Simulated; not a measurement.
## CH₆B₃F, SMILES BCB(B)F: vertical energies of changing the electron count, step by step

With the program's Python interface.

Input file `ch6b3f.xyz`:
```text
11

B    -1.19110    0.78960   -0.85470
C    -0.08500   -0.24890   -1.00100
B     0.92890   -0.09970    0.18080
B     0.63640   -0.55550    1.73570
F     2.30520    0.35300   -0.09680
H    -1.96150    0.83650    0.06790
H    -1.37030    1.64470   -1.70990
H     0.48530   -0.06920   -1.96980
H    -0.51490   -1.24900   -0.95450
H    -0.51790   -0.97610    1.99610
H     1.35020   -0.48240    2.62690
```

The cells in order, each with its output:

**Cell 1**
```python
import dft
```

**Cell 2**
```python
def energy(molecule, charge=0, unpaired=0):
    calc = molecule.calculation().basis(gaussian="6-31G*").functional("pbe")
    if charge:
        calc = calc.charge(charge)
    if unpaired:
        calc = calc.spin("collinear", total=unpaired)
    report = calc.run(threads=1, backend="cpu").report
    if report["published_state_doubts"]:
        print("  doubts:", report["published_state_doubts"])
    return report["free_energy_ev"]
```

**Cell 3**
```python
geometry = dft.Crystal.molecule_from_extxyz("ch6b3f.xyz")
```

**Cell 4**
```python
# total-energy differences at one geometry
parent = energy(geometry, 0, 0)
cation = energy(geometry, 1, 1)
print(f"E(N)   = {parent:.5f} eV")
print(f"E(N-1) = {cation:.5f} eV  (1 unpaired)")
print(f"vertical ionisation energy {cation - parent:.3f} eV")
```
Output:
```text
E(N)   = -5871.47630 eV
E(N-1) = -5861.67378 eV  (1 unpaired)
vertical ionisation energy 9.803 eV
```

At this unrelaxed geometry removing an electron costs 9.80 eV.

What to keep in mind:
- Total energies depend on the basis set; only differences at equal settings carry meaning.
- The geometry is a force-field or estimated start, not a minimum of this method, and the basis set is short of its limit. All parts are taken at fixed geometry, without zero-point energy. At an unrelaxed start these energies can be a whole eV from those at the minimum, and a small affinity can change sign.
- Timing: 10 s on 1 thread of Arm Neoverse V1 (shared host), peak memory 0.21 GiB.
